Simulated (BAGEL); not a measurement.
# GeF4 (tetrafluorogermane) at HF/6-31G(d) (density fitting with cc-pvqz-jkfit, spherical functions)

What is the energy change on altering one bond length of GeF4 (tetrafluorogermane) at HF/6-31G* (density fitting with cc-pvqz-jkfit, spherical functions)? 

The calculation is run with BAGEL 1.2.2.

8 further runs of the same task are left out: 6 that didn't finish, 2 set aside as unsound or not needed.

## (1) The structure to begin with

GeF4: 5 atoms, total charge 0, spin state singlet. As SMILES, `[F][Ge]([F])([F])[F]`. The shape is that of a PBE0-D4/def2-TZVP optimisation.

Bond lengths: F1–Ge2 1.691 Å, Ge2–F3 1.691 Å, Ge2–F4 1.692 Å, Ge2–F5 1.691 Å. Angles: F1–Ge2–F3 109.5°, F1–Ge2–F4 109.5°, F1–Ge2–F5 109.5°, F3–Ge2–F4 109.5°, F3–Ge2–F5 109.5°, F4–Ge2–F5 109.5°.

## (2) A single-point energy at HF/6-31G(d) (density fitting with cc-pvqz-jkfit, spherical functions)

Input file calc.json:

```json
{ "bagel": [

{
  "title": "molecule",
  "basis": "6-31gs.json",
  "df_basis": "cc-pvqz-jkfit",
  "angstrom": "true",
  "geometry": [
    { "atom": "F", "xyz": [      -0.454480,       0.095450,       1.626500 ] },
    { "atom": "Ge", "xyz": [       0.000000,       0.000000,       0.000000 ] },
    { "atom": "F", "xyz": [       1.278170,      -1.095570,      -0.164850 ] },
    { "atom": "F", "xyz": [      -1.316060,      -0.525960,      -0.923330 ] },
    { "atom": "F", "xyz": [       0.492370,       1.526090,      -0.538320 ] }
  ]
},

{
  "title": "hf"
},

{
  "title": "print",
  "file": "orbitals.molden",
  "orbitals": "true"
}

]}
```

The basis set 6-31G* is read from a file made from the Basis Set Exchange's data (not shown).

Started as:

```console
$ BAGEL_NUM_THREADS=1 BAGEL calc.json > calc.out
```

Standard output:

```text
* using 1 threads per process

  ===============================================================
  ===============================================================

  *** Geometry ***

  { "atom" : "F", "xyz" : [     -0.858843,      0.180374,      3.073640 ] },
  { "atom" : "Ge", "xyz" : [      0.000000,      0.000000,      0.000000 ] },
  { "atom" : "F", "xyz" : [      2.415391,     -2.070327,     -0.311521 ] },
  { "atom" : "F", "xyz" : [     -2.486993,     -0.993920,     -1.744841 ] },
  { "atom" : "F", "xyz" : [      0.930444,      2.883892,     -1.017277 ] },

  Number of auxiliary basis functions:      642

  Since a DF basis is specified, we compute 2- and 3-index integrals:
    o Being stored without compression. Storage requirement is 0.040 GB

  Number of basis functions:       88
  Number of electrons      :       68

    * METHOD: MOLECULE                             0.31

  *** RHF ***

  === Nuclear Repulsion ===
   453.5041444937

      * DIIS with orbital gradients will be used.

  === RHF iteration (6-31gs.json) ===
      0      -2472.62686267          0.02491845           0.11
      1      -2472.82978851          0.01667240           0.11
      2      -2472.97170352          0.00084786           0.11
      3      -2472.97207699          0.00031497           0.11
      4      -2472.97213672          0.00004167           0.11
      5      -2472.97213910          0.00001250           0.11
      6      -2472.97213933          0.00000288           0.11
      7      -2472.97213934          0.00000039           0.11
      8      -2472.97213934          0.00000015           0.11
      9      -2472.97213934          0.00000002           0.11
     10      -2472.97213934          0.00000000           0.10
    * SCF iteration converged.

    * Permanent dipole moment:
           (   -0.000002,     0.000009,    -0.000002) a.u.

    * METHOD: HF                                   1.38

    * METHOD: PRINT                                0.01

  ===============================================================
```

Run time: 1.9 s. Hardware: 1 thread of Intel Xeon 6975P-C (Granite Rapids), shared host; peak memory 0.17 GiB.

## (3) The distorted shape

Input file input.json:

```json
{ "bagel" : [

{
  "title" : "molecule",
  "basis" : "6-31gs.json",
  "df_basis" : "cc-pvqz-jkfit",
  "angstrom" : "true",
  "geometry" : [
    { "atom" : "F", "xyz" : [   -0.646188,    0.259770,    1.651225 ] },
    { "atom" : "Ge", "xyz" : [   -0.191708,    0.164320,    0.024725 ] },
    { "atom" : "F", "xyz" : [    1.278170,   -1.095570,   -0.164850 ] },
    { "atom" : "F", "xyz" : [   -1.507768,   -0.361640,   -0.898605 ] },
    { "atom" : "F", "xyz" : [    0.300662,    1.690410,   -0.513595 ] }
  ]
},
{ "title" : "hf" },
{ "title" : "print", "file" : "orbitals.molden", "orbitals" : "true" }

]}
```

The basis set 6-31G* is read from a file made from the Basis Set Exchange's data (not shown).

Started as:

```console
$ BAGEL_NUM_THREADS=1 BAGEL input.json > input.out
```

Standard output:

```text
* using 1 threads per process

  ===============================================================
  ===============================================================

  *** Geometry ***

  { "atom" : "F", "xyz" : [     -1.221118,      0.490894,      3.120363 ] },
  { "atom" : "Ge", "xyz" : [     -0.362276,      0.310520,      0.046723 ] },
  { "atom" : "F", "xyz" : [      2.415391,     -2.070327,     -0.311521 ] },
  { "atom" : "F", "xyz" : [     -2.849269,     -0.683401,     -1.698117 ] },
  { "atom" : "F", "xyz" : [      0.568169,      3.194412,     -0.970554 ] },

  Number of auxiliary basis functions:      642

  Since a DF basis is specified, we compute 2- and 3-index integrals:
    o Being stored without compression. Storage requirement is 0.040 GB

  Number of basis functions:       88
  Number of electrons      :       68

    * METHOD: MOLECULE                             0.32

  *** RHF ***

  === Nuclear Repulsion ===
   438.4527745204

      * DIIS with orbital gradients will be used.

  === RHF iteration (6-31gs.json) ===
      0      -2472.56027763          0.02571048           0.11
      1      -2472.76490218          0.01812916           0.11
      2      -2472.93683691          0.00102308           0.11
      3      -2472.93749477          0.00041762           0.11
      4      -2472.93764242          0.00009187           0.11
      5      -2472.93765548          0.00004352           0.11
      6      -2472.93765744          0.00001774           0.11
      7      -2472.93765794          0.00000275           0.10
      8      -2472.93765795          0.00000099           0.10
      9      -2472.93765795          0.00000048           0.11
     10      -2472.93765795          0.00000011           0.11
     11      -2472.93765795          0.00000004           0.10
     12      -2472.93765795          0.00000001           0.11
     13      -2472.93765795          0.00000000           0.11
    * SCF iteration converged.

    * Permanent dipole moment:
           (    0.292354,    -0.250577,    -0.037710) a.u.

    * METHOD: HF                                   1.67

    * METHOD: PRINT                                0.01

  ===============================================================
```

Wall time 2.1 s (1 thread of Intel Xeon 6975P-C (Granite Rapids), shared host); peak memory 0.18 GiB.

## (4) Results

At HF/6-31G* (density fitting with cc-pvqz-jkfit, spherical functions):

| quantity | value |
| --- | --- |
| first shape: total energy | -2472.97214 Eh |
| first shape: dipole moment | 0.00 D |
| first shape: HOMO energy | -18.26 eV |
| first shape: LUMO energy | 2.42 eV |
| first shape: HOMO–LUMO gap | 20.67 eV |
| distorted shape: total energy | -2472.93766 Eh |
| distorted shape: dipole moment | 0.98 D |
| distorted shape: HOMO energy | -17.15 eV |
| distorted shape: LUMO energy | 1.42 eV |
| distorted shape: HOMO–LUMO gap | 18.57 eV |
| energy change with the Ge2–F3 bond stretched from 1.691 to 1.945 Å | 0.938 eV |

In words: With the Ge2–F3 bond stretched from 1.691 to 1.945 Å the energy rises by 0.94 eV (90.5 kJ/mol). The first shape isn't relaxed at this level, so the change isn't measured from a minimum.
